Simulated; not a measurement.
# C3H12BP: the cost of one run

The runs use an electronic-structure code, Gaussian basis; the settings change from run to run.

## 1. The geometry

The structure was relaxed beforehand with PBE0-D4 in a triple-zeta def2 set.

SMILES `C[B-](C)(C)[PH3+]`, 17 atoms, charge 0, spin multiplicity 1.

Atoms are counted from 1 here; the program's logs count them from 0.

Bond lengths: C1–B2 1.619 Å, C1–H6 1.096 Å, C1–H7 1.097 Å, C1–H8 1.096 Å, B2–C3 1.619 Å, B2–C4 1.619 Å, B2–P5 2.004 Å, C3–H9 1.096 Å, C3–H10 1.096 Å, C3–H11 1.097 Å, C4–H12 1.096 Å, C4–H13 1.097 Å, C4–H14 1.096 Å, P5–H15 1.411 Å, P5–H16 1.411 Å, P5–H17 1.410 Å. Angles: B2–C1–H6 114.2°, B2–C1–H7 107.6°, B2–C1–H8 114.3°, H6–C1–H7 106.2°, H6–C1–H8 107.7°, H7–C1–H8 106.3°, C1–B2–C3 114.3°, C1–B2–C4 114.3°, C1–B2–P5 104.1°, C3–B2–C4 114.3°, C3–B2–P5 104.0°, C4–B2–P5 104.1°, B2–C3–H9 114.2°, B2–C3–H10 114.2°, B2–C3–H11 107.6°, H9–C3–H10 107.7°, H9–C3–H11 106.3°, H10–C3–H11 106.3° and more.

Coordinates:

```mol
C3H12BP
  3D, bonds by distance, orders not assigned

 17 16  0  0  0  0  0  0  0  0999 V2000
   -0.4890    0.3697   -1.5762 C   0  0
    0.1485   -0.0891   -0.1608 B   0  0
    1.5651    0.6117    0.1897 C   0  0
    0.1143   -1.6865    0.0989 C   0  0
   -1.1131    0.6557    1.2070 P   0  0
   -0.5414    1.4555   -1.7153 H   0  0
    0.1636   -0.0102   -2.3718 H   0  0
   -1.4856   -0.0403   -1.7751 H   0  0
    1.9552    0.3655    1.1837 H   0  0
    1.5632    1.7033    0.0934 H   0  0
    2.3046    0.2413   -0.5308 H   0  0
    0.4689   -1.9889    1.0907 H   0  0
    0.7926   -2.1543   -0.6252 H   0  0
   -0.8675   -2.1472   -0.0586 H   0  0
   -1.3080    2.0521    1.2446 H   0  0
   -2.4593    0.2359    1.1763 H   0  0
   -0.8312    0.4256    2.5697 H   0  0
  1  2  8  0
  2  3  8  0
  2  4  8  0
  2  5  8  0
  1  6  8  0
  1  7  8  0
  1  8  8  0
  3  9  8  0
  3 10  8  0
  3 11  8  0
  4 12  8  0
  4 13  8  0
  4 14  8  0
  5 15  8  0
  5 16  8  0
  5 17  8  0
M  END
```

## 2. wB97X-V/cc-pVTZ

Options: a point charge of 2.00 e beside it.

Contents of in.yaml:

```yaml
crystal:
  periodic: [false, false, false]
  atoms:
    - {symbol: C, position_ang: [-0.488959, 0.369742, -1.576230]}
    - {symbol: B, position_ang: [0.148463, -0.089142, -0.160781]}
    - {symbol: C, position_ang: [1.565058, 0.611686, 0.189700]}
    - {symbol: C, position_ang: [0.114333, -1.686547, 0.098878]}
    - {symbol: P, position_ang: [-1.113050, 0.655684, 1.207022]}
    - {symbol: H, position_ang: [-0.541450, 1.455471, -1.715278]}
    - {symbol: H, position_ang: [0.163589, -0.010212, -2.371800]}
    - {symbol: H, position_ang: [-1.485571, -0.040251, -1.775078]}
    - {symbol: H, position_ang: [1.955234, 0.365466, 1.183697]}
    - {symbol: H, position_ang: [1.563151, 1.703309, 0.093416]}
    - {symbol: H, position_ang: [2.304564, 0.241297, -0.530759]}
    - {symbol: H, position_ang: [0.468947, -1.988866, 1.090723]}
    - {symbol: H, position_ang: [0.792575, -2.154305, -0.625209]}
    - {symbol: H, position_ang: [-0.867464, -2.147167, -0.058619]}
    - {symbol: H, position_ang: [-1.308006, 2.052148, 1.244592]}
    - {symbol: H, position_ang: [-2.459334, 0.235903, 1.176280]}
    - {symbol: H, position_ang: [-0.831179, 0.425588, 2.569746]}
basis:
  gaussian: {orbitals: cc-pVTZ, point_charges: [{charge: 2.00, position_ang: [6.268, -0.381, -0.394]}]}
hamiltonian: {xc: {name: wB97X-V}}
```

Launch:

```bash
$ dft run in.yaml --threads 4 --pin off --events-out ev --progress --plain --max-ram 11315MiB
```

**Question.** How long does this run take on 4 threads of Arm Neoverse V1, shared host, and how much memory does it need?

About 13 s, with a peak of 0.99 GiB.
